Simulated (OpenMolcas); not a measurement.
# A workflow on [VH10ClO5]3+ ([VCl(H2O)5]3+), part 2 of 3

OpenMolcas 26.06. Earlier steps stand in the parts before.

## (3) The excited states at CASSCF(1,5)/ANO-RCC-VDZ (DKH2, RICD fitting, 5 states averaged) (run 2)

File step2.inp:

```
&GATEWAY
 Coord
 17
 bohr
 V      0.08258103    -0.02313025     0.86345366
 Cl     0.45162565    -0.18303887     4.55282267
 O     -0.22003971     0.02779787    -2.70561538
 H     -0.37089655     1.51489895    -3.78455451
 H     -0.24759192    -1.44645307    -3.81218231
 O      3.79657317     0.03093482     0.14216410
 H      4.63840836    -0.32423921    -1.46049373
 H      5.08064207     0.38699701     1.39996580
 O     -3.69452796     0.05215644     0.82751107
 H     -4.74551804     0.48269274     2.26787922
 H     -4.80272005    -0.35256620    -0.58951896
 O      0.06033896     3.58125777     0.44427461
 H      1.54515346     4.65624738     0.26405143
 H     -1.41754026     4.66497791     0.61962230
 O     -0.03012223    -3.63965031     0.27166703
 H     -1.55044470    -4.66229450     0.44144002
 H      1.42407871    -4.76656959     0.25756967
 Basis
 ANO-RCC-MB
 Group
 NoSym

&SEWARD

&RASSCF
 FileOrb
 $CurrDir/step1.RasOrb
 Spin
 2
 Nactel
 1 0 0
 Inactive
 43
 Ras2
 5
 CIRoot
 5 5 1
 OrbListing
 Nothing
>>> COPY $Project.RunFile RUNFIL1
>>> COPY $Project.RasOrb INPORB

&GATEWAY
 Coord
 17
 bohr
 V      0.08258103    -0.02313025     0.86345366
 Cl     0.45162565    -0.18303887     4.55282267
 O     -0.22003971     0.02779787    -2.70561538
 H     -0.37089655     1.51489895    -3.78455451
 H     -0.24759192    -1.44645307    -3.81218231
 O      3.79657317     0.03093482     0.14216410
 H      4.63840836    -0.32423921    -1.46049373
 H      5.08064207     0.38699701     1.39996580
 O     -3.69452796     0.05215644     0.82751107
 H     -4.74551804     0.48269274     2.26787922
 H     -4.80272005    -0.35256620    -0.58951896
 O      0.06033896     3.58125777     0.44427461
 H      1.54515346     4.65624738     0.26405143
 H     -1.41754026     4.66497791     0.61962230
 O     -0.03012223    -3.63965031     0.27166703
 H     -1.55044470    -4.66229450     0.44144002
 H      1.42407871    -4.76656959     0.25756967
 Basis
 ANO-RCC-VDZ
 Group
 NoSym
 RICD

&SEWARD
>>> COPY $Project.RunFile RUNFIL2

&EXPBAS

&RASSCF
 FileOrb
 $Project.ExpOrb
 Spin
 2
 Nactel
 1 0 0
 Inactive
 43
 Ras2
 5
 CIRoot
 5 5 1
 OrbListing
 NoCore
 OrbAppear
 Compact
```

Run with:

```console
export MOLCAS_MEM=1860
pymolcas step2.inp > step2.log
```

The log of the run:

```text
--- Start Module: gateway ---

                                              &GATEWAY

                       available to each process: 1.9 GB of memory, 1 thread

++    Symmetry information:
      ---------------------

                    Character Table for C1

                             E
                    a        1  x, y, xy, Rz, z, xz, Ry, yz, Rx, I
--

++    Basis set information:
      ----------------------

      Basis set label: V.ANO-RCC...4S3P1D.

      Electronic valence basis set:
      ------------------
      Associated Effective Charge  23.000000 au
      Associated Actual Charge     23.000000 au
      Nuclear Model: Point charge

      Shell  nPrim  nBasis  Cartesian Spherical Contaminant
         s      21       4        X
         p      15       3        X
         d      10       1                 X

      Basis set label: CL.ANO-RCC...3S2P.

      Electronic valence basis set:
      ------------------
      Associated Effective Charge  17.000000 au
      Associated Actual Charge     17.000000 au
      Nuclear Model: Point charge

      Shell  nPrim  nBasis  Cartesian Spherical Contaminant
         s      17       3        X
         p      12       2        X

      Basis set label: O.ANO-RCC...2S1P.

      Electronic valence basis set:
      ------------------
      Associated Effective Charge   8.000000 au
      Associated Actual Charge      8.000000 au
      Nuclear Model: Point charge

      Shell  nPrim  nBasis  Cartesian Spherical Contaminant
         s      14       2        X
         p       9       1        X

      Basis set label: H.ANO-RCC...1S.

      Electronic valence basis set:
      ------------------
      Associated Effective Charge   1.000000 au
      Associated Actual Charge      1.000000 au
      Nuclear Model: Point charge

      Shell  nPrim  nBasis  Cartesian Spherical Contaminant
         s       8       1        X

      Basis set label: O.ANO-RCC...2S1P.

      Electronic valence basis set:
      ------------------
      Associated Effective Charge   8.000000 au
      Associated Actual Charge      8.000000 au
      Nuclear Model: Point charge

      Shell  nPrim  nBasis  Cartesian Spherical Contaminant
         s      14       2        X
         p       9       1        X

      Basis set label: H.ANO-RCC...1S.

      Electronic valence basis set:
      ------------------
      Associated Effective Charge   1.000000 au
      Associated Actual Charge      1.000000 au
      Nuclear Model: Point charge

      Shell  nPrim  nBasis  Cartesian Spherical Contaminant
         s       8       1        X

      Basis set label: O.ANO-RCC...2S1P.

      Electronic valence basis set:
      ------------------
      Associated Effective Charge   8.000000 au
      Associated Actual Charge      8.000000 au
      Nuclear Model: Point charge

      Shell  nPrim  nBasis  Cartesian Spherical Contaminant
         s      14       2        X
         p       9       1        X

      Basis set label: H.ANO-RCC...1S.

      Electronic valence basis set:
      ------------------
      Associated Effective Charge   1.000000 au
      Associated Actual Charge      1.000000 au
      Nuclear Model: Point charge

      Shell  nPrim  nBasis  Cartesian Spherical Contaminant
         s       8       1        X

      Basis set label: O.ANO-RCC...2S1P.

      Electronic valence basis set:
      ------------------
      Associated Effective Charge   8.000000 au
      Associated Actual Charge      8.000000 au
      Nuclear Model: Point charge

      Shell  nPrim  nBasis  Cartesian Spherical Contaminant
         s      14       2        X
         p       9       1        X

      Basis set label: H.ANO-RCC...1S.

      Electronic valence basis set:
      ------------------
      Associated Effective Charge   1.000000 au
      Associated Actual Charge      1.000000 au
      Nuclear Model: Point charge

      Shell  nPrim  nBasis  Cartesian Spherical Contaminant
         s       8       1        X

      Basis set label: O.ANO-RCC...2S1P.

      Electronic valence basis set:
      ------------------
      Associated Effective Charge   8.000000 au
      Associated Actual Charge      8.000000 au
      Nuclear Model: Point charge

      Shell  nPrim  nBasis  Cartesian Spherical Contaminant
         s      14       2        X
         p       9       1        X

      Basis set label: H.ANO-RCC...1S.

      Electronic valence basis set:
      ------------------
      Associated Effective Charge   1.000000 au
      Associated Actual Charge      1.000000 au
      Nuclear Model: Point charge

      Shell  nPrim  nBasis  Cartesian Spherical Contaminant
         s       8       1        X
--

++    Molecular structure info:
      -------------------------

                    ************************************************
                    **** Cartesian Coordinates / bohr, angstrom ****
                    ************************************************

     Center  Label                x              y              z                     x              y              z
        1      V1               0.082581      -0.023130       0.863454              0.043700      -0.012240       0.456920
        2      CL2              0.451626      -0.183039       4.552823              0.238990      -0.096860       2.409250
        3      O3              -0.220040       0.027798      -2.705615             -0.116440       0.014710      -1.431750
[... 13 lines of this table left out ...]
       17      H17              1.424079      -4.766570       0.257570              0.753590      -2.522360       0.136300

[... 73 lines left out ...]
      Nuclear repulsion energy =  763.66984352
[... 67 lines left out ...]
                                         RASSCF iterations: Energy and convergence statistics
[... 18 lines left out ...]
      Note: transformation to natural orbitals
[... 3 lines left out ...]
      energy=   -1787.954721
[... 4 lines left out ...]
      printout of CI-coefficients larger than  0.05 for root  2
[... 1 line left out ...]
      conf/sym  11111     Coeff  Weight
[... 5 lines left out ...]
      energy=   -1787.924437
[... 6 lines left out ...]
      printout of CI-coefficients larger than  0.05 for root  4
[... 1 line left out ...]
      conf/sym  11111     Coeff  Weight
[... 5 lines left out ...]
      energy=   -1787.809365
[... 3 lines left out ...]
      Natural orbitals and occupation numbers for root  1
[... 5 lines left out ...]
      Natural orbitals and occupation numbers for root  3
[... 5 lines left out ...]
      Natural orbitals and occupation numbers for root  5
[... 6 lines left out ...]
++    Final optimization conditions:
[... 13 lines left out ...]
      Final state energy(ies):
[... 3 lines left out ...]
::    RASSCF root number  2 Total energy:  -1787.92776552
[... 1 line left out ...]
::    RASSCF root number  4 Total energy:  -1787.84847978
[... 1 line left out ...]
      Von Neumann Entropy (Root   1) =  0.50000
[... 125 lines left out ...]
      Von Neumann Entropy (Root   2) =  0.50000
[... 126 lines left out ...]
      Von Neumann Entropy (Root   3) =  0.50000
[... 126 lines left out ...]
      Von Neumann Entropy (Root   4) =  0.50000
[... 125 lines left out ...]
      Von Neumann Entropy (Root   5) =  0.50000
[... 126 lines left out ...]
      Natural orbitals for root   1 are written to the RASORB.1 file
[... 1 line left out ...]
      Natural orbitals for root   3 are written to the RASORB.3 file
[... 1 line left out ...]
      Natural orbitals for root   5 are written to the RASORB.5 file
[... 1 line left out ...]
      Spin density orbitals for root   2 are written to the SPDORB.2 file
[... 1 line left out ...]
      Spin density orbitals for root   4 are written to the SPDORB.4 file
[... 281 lines left out ...]
      Nuclear repulsion energy =  763.66984352
[... 67 lines left out ...]
                                         RASSCF iterations: Energy and convergence statistics
[... 18 lines left out ...]
      Note: transformation to natural orbitals
[... 3 lines left out ...]
      energy=   -1788.345715
[... 5 lines left out ...]
      printout of CI-coefficients larger than  0.05 for root  2
[... 1 line left out ...]
      conf/sym  11111     Coeff  Weight
[... 4 lines left out ...]
      energy=   -1788.312476
[... 6 lines left out ...]
      printout of CI-coefficients larger than  0.05 for root  4
[... 1 line left out ...]
      conf/sym  11111     Coeff  Weight
[... 5 lines left out ...]
      energy=   -1788.214425
[... 4 lines left out ...]
      Natural orbitals and occupation numbers for root  1
[... 5 lines left out ...]
      Natural orbitals and occupation numbers for root  3
[... 5 lines left out ...]
      Natural orbitals and occupation numbers for root  5
[... 6 lines left out ...]
++    Final optimization conditions:
[... 13 lines left out ...]
      Final state energy(ies):
[... 3 lines left out ...]
::    RASSCF root number  2 Total energy:  -1788.31531596
[... 1 line left out ...]
::    RASSCF root number  4 Total energy:  -1788.26383956
[... 124 lines left out ...]
      Von Neumann Entropy (Root   1) =  0.50000
[... 136 lines left out ...]
      Von Neumann Entropy (Root   2) =  0.50000
[... 137 lines left out ...]
      Von Neumann Entropy (Root   3) =  0.50000
[... 137 lines left out ...]
      Von Neumann Entropy (Root   4) =  0.50000
[... 136 lines left out ...]
      Von Neumann Entropy (Root   5) =  0.50000
[... 1 line left out ...]
      Mulliken population analysis for root number:  5
      -----------------------------------------------

++    Molecular charges:
      ------------------

      Mulliken charges per centre and basis function type
      ---------------------------------------------------

                V1      CL2     O3      H4      H5      O6      H7      H8      O9      H10     H11     O12
      1s       2.0000  2.0000  1.9999  0.3689  0.3676  1.9999  0.3765  0.3630  1.9999  0.3625  0.3759  1.9999
      2s       1.9999  1.9995  1.7819  0.1082  0.1085  1.7617  0.1068  0.1007  1.7625  0.1013  0.1076  1.7679
      2px      2.0000  2.0000  1.9625  0.0000  0.0000  1.6517  0.0000  0.0000  1.6532  0.0000  0.0000  1.5046
[... 26 lines of this table left out ...]
      N-E      1.7146  0.2714 -0.8906  0.5229  0.5239 -0.8313  0.5167  0.5363 -0.8356  0.5362  0.5165 -0.8550

                H13     H14     O15     H16     H17
      1s       0.3619  0.3627  1.9999  0.3626  0.3637
      2s       0.1057  0.1052  1.7670  0.1046  0.1037
      2px      0.0000  0.0000  1.4961  0.0000  0.0000
[... 26 lines of this table left out ...]
      N-E      0.5324  0.5321 -0.8560  0.5329  0.5327

      Total electronic charge=   87.000000

      Total            charge=    3.000000
--

      Expectation values of various properties for root number:  5
      -----------------------------------------------------------

++    Molecular properties:
      ---------------------

      Charge (e):
                      =    3.0000
      Dipole Moment (debye):
      Origin of the operator (angstrom)=    0.0546   -0.0198    0.5487
                   X= -8.7759E-01               Y=  3.7197E-01               Z= -8.3144E+00           Total=  8.3689E+00
      Center of Charge (angstrom)
                     X=   -0.05483957               Y=    0.02361377               Z=   -0.51604309
      Quadrupole Moment (debye*angstrom):
      Origin of the operator (angstrom)=    0.0546   -0.0198    0.5487
                  XX= -1.2806E+01              XY=  1.7482E-01              XZ= -1.8603E+00              YY= -1.8144E+01
                  YZ=  1.4893E+00              ZZ= -3.2566E+01
      In traceless form (debye*angstrom)
                  XX=  1.2549E+01              XY=  2.6224E-01              XZ= -2.7904E+00              YY=  4.5424E+00
                  YZ=  2.2339E+00              ZZ= -1.7092E+01
--

      Mulliken spin population analysis for root number:  5
      ---------------------------------------------------

++    Molecular charges:
      ------------------

      Mulliken spin population per centre and basis function type
      ---------------------------------------------------

                V1      CL2     O3      H4      H5      O6      H7      H8      O9      H10     H11     O12
      1s       0.0000  0.0000 -0.0000  0.0005  0.0006 -0.0000  0.0007  0.0000 -0.0000  0.0001  0.0007 -0.0000
      2s       0.0000  0.0000  0.0110  0.0011  0.0011  0.0021 -0.0001 -0.0003  0.0020 -0.0003 -0.0001  0.0048
      2px     -0.0000 -0.0000  0.0002  0.0000  0.0000  0.0054  0.0000  0.0000  0.0055  0.0000  0.0000  0.0000
[... 24 lines of this table left out ...]
      Total    0.7800  0.1365  0.0406  0.0016  0.0017  0.0045  0.0006 -0.0003  0.0043 -0.0002  0.0006  0.0147

                H13     H14     O15     H16     H17
      1s       0.0005  0.0005 -0.0000  0.0004  0.0004
      2s      -0.0004 -0.0004  0.0045 -0.0004 -0.0004
      2px      0.0000  0.0000  0.0001  0.0000  0.0000
[... 24 lines of this table left out ...]
      Total    0.0001  0.0001  0.0150  0.0001  0.0001

      Total electronic spin=    1.000000
--

      LoProp population analysis for root number:  5
      -----------------------------------------------

++    LoProp analysis:
      ----------------

++    Static properties:
      ------------------

      LoProp Charges per center

                   V1       CL2      O3       H4       H5       O6       H7       H8       O9       H10
      Nuclear     23.0000  17.0000   8.0000   1.0000   1.0000   8.0000   1.0000   1.0000   8.0000   1.0000
      Electronic -20.9144 -17.0940  -8.6837  -0.5776  -0.5798  -8.6362  -0.5774  -0.5736  -8.6369  -0.5726

      Total        2.0856  -0.0940  -0.6837   0.4224   0.4202  -0.6362   0.4226   0.4264  -0.6369   0.4274

                   H11      O12      H13      H14      O15      H16      H17
      Nuclear      1.0000   8.0000   1.0000   1.0000   8.0000   1.0000   1.0000
      Electronic  -0.5774  -8.6421  -0.5702  -0.5711  -8.6502  -0.5721  -0.5706

      Total        0.4226  -0.6421   0.4298   0.4289  -0.6502   0.4279   0.4294
--

      Natural Bond Order analysis for root number:  5

++    Natural Bond Order analysis
      ---------------------------
      Based on LoProp computed density
      -------------------------------------------------------------------------------------
      Atom A       Atom B       Bond Order
      -------------------------------------------------------------------------------------
      NBO located      0.960 non-bonded electrons on atom V1
      NBO located      0.991 non-bonded electrons on atom V1
      NBO located      0.991 non-bonded electrons on atom V1
      NBO located      0.996 non-bonded electrons on atom V1
      NBO located      0.998 non-bonded electrons on atom V1
      NBO located      1.000 non-bonded electrons on atom V1
      NBO located      1.000 non-bonded electrons on atom V1
      NBO located      1.000 non-bonded electrons on atom V1
      NBO located      1.000 non-bonded electrons on atom V1
      NBO located      0.996 non-bonded electrons on atom CL2
      NBO located      1.000 non-bonded electrons on atom CL2
      NBO located      1.000 non-bonded electrons on atom CL2
      NBO located      1.000 non-bonded electrons on atom CL2
      NBO located      1.000 non-bonded electrons on atom CL2
      NBO located      1.000 non-bonded electrons on atom O3
      NBO located      0.982 non-bonded electrons on atom O3
      NBO located      1.000 non-bonded electrons on atom O6
      NBO located      1.000 non-bonded electrons on atom O9
      NBO located      1.000 non-bonded electrons on atom O12
      NBO located      0.997 non-bonded electrons on atom O12
      NBO located      1.000 non-bonded electrons on atom O15
      NBO located      0.979 non-bonded electrons on atom O15
      The remaining   24.253 electrons are to be considered as diffuse
--

--

      Average orbitals are written to the RASORB file
      Natural orbitals for root   1 are written to the RASORB.1 file
      Natural orbitals for root   2 are written to the RASORB.2 file
      Natural orbitals for root   3 are written to the RASORB.3 file
      Natural orbitals for root   4 are written to the RASORB.4 file
      Natural orbitals for root   5 are written to the RASORB.5 file
      Spin density orbitals for root   1 are written to the SPDORB.1 file
      Spin density orbitals for root   2 are written to the SPDORB.2 file
      Spin density orbitals for root   3 are written to the SPDORB.3 file
      Spin density orbitals for root   4 are written to the SPDORB.4 file
      Spin density orbitals for root   5 are written to the SPDORB.5 file

--- Stop Module: rasscf /rc=_RC_ALL_IS_WELL_ ---
           step2.RasOrb step2.RasOrb.1 step2.RasOrb.2 step2.RasOrb.3 step2.RasOrb.4 step2.RasOrb.5 step2.rasscf.h5 step2.SpdOrb.1 step2.SpdOrb.2 step2.SpdOrb.3 step2.SpdOrb.4
           step2.SpdOrb.5 xmldump
--- Module rasscf spent 9 seconds ---

.##################.
.# Happy landing! #.
.##################.

    Timing: Wall=35.45 User=33.19 System=2.23
```

Run time: 36 s. Hardware: 1 thread of Arm Neoverse V1, shared host; peak memory 0.41 GiB.

The roots found:

```
excited state  energy (eV)
            1        0.827
            2        0.904
            3        2.228
            4        3.573
```

Runs 3 to 7 aren't shown in full; the table further down has their settings and results.

[end of part 2 of 3]
